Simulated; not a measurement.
Working through vertical energies of changing the electron count of CH8BNSi, SMILES BCN[SiH3]

With the program, Python API.

Interactive session:
```pycon
>>> import dft as az
>>> from ase import Atoms
>>> def energy(molecule, charge=0, unpaired=0):
...     calc = (
...         molecule.calculation()
...         .basis(gaussian="def2-SVPD")
...         .functional("B3LYP")  # exchange and correlation
...     )
...     if charge:
...         calc = calc.charge(charge)
...     if unpaired:
...         calc = calc.spin("collinear", total=unpaired)
...     return calc.run(threads=1).report["free_energy_ev"]
...
>>> atoms = Atoms(["B", "C", "N", "Si", "H", "H", "H", "H", "H", "H", "H", "H"], positions=[
...     (-1.9082, 0.7604, 0.6169),
...     (-0.7473, 0.2259, -0.2503),
...     (0.3773, -0.0157, 0.6033),
...     (1.8864, -0.5283, -0.3839),
...     (-2.9747, 1.0632, 0.054),
...     (-1.8484, 0.9891, 1.7687),
...     (-0.4665, 0.9884, -1.0203),
...     (-1.0348, -0.6954, -0.75),
...     (0.1883, -0.8068, 1.2869),
...     (2.9573, -0.8271, 0.522),
...     (1.4494, -1.7511, -1.1134),
...     (2.1981, 0.5422, -1.2998),
... ])
>>> ch8bnsi = az.Crystal.molecule_from_ase(atoms)
>>> # delta-SCF style differences, no relaxation
>>> parent = energy(ch8bnsi, 0, 0)

>>> cation = energy(ch8bnsi, 1, 1)
>>> print(f"E(N)   = {parent:.5f} eV")
E(N)   = -11206.35124 eV
>>> print(f"E(N-1) = {cation:.5f} eV  (1 unpaired)")
E(N-1) = -11197.64444 eV  (1 unpaired)
>>> print(f"vertical ionisation energy {cation - parent:.3f} eV")
vertical ionisation energy 8.707 eV
>>> anion = energy(ch8bnsi, -1, 1)
>>> print(f"E(N+1) = {anion:.5f} eV  (1 unpaired)")
E(N+1) = -11205.92940 eV  (1 unpaired)
>>> print(f"vertical electron affinity {parent - anion:.3f} eV" + ("" if anion < parent else " (unbound in this basis)"))
vertical electron affinity -0.422 eV (unbound in this basis)
>>> print(f"fundamental gap IP - EA = {cation + anion - 2 * parent:.3f} eV")
fundamental gap IP - EA = 9.129 eV
```

At this unrelaxed geometry removing an electron costs 8.71 eV and an added one is unbound in this basis (by 0.42 eV).

Reading the output:
- Total energies depend on the basis set; only differences at equal settings carry meaning.
- The geometry is a force-field or estimated start, not a minimum of this method, and the basis set is short of its limit. All parts are taken at fixed geometry, without zero-point energy. At an unrelaxed start these energies can be a whole eV from those at the minimum, and a small affinity can change sign.
- b3lyp holds the VWN-RPA fit, as in Gaussian; the form of ORCA and Turbomole is b3lyp5.
- A negative electron affinity means that the anion is unbound here; its size hangs on the basis and tends to about zero as the basis grows, and so does its part in any gap built on it.
- Timing: 39 s on 1 thread of Arm Neoverse V2, on a shared host, peak memory 0.5 GiB.

(Lines on the test bed's own set-up are left out of the output.)
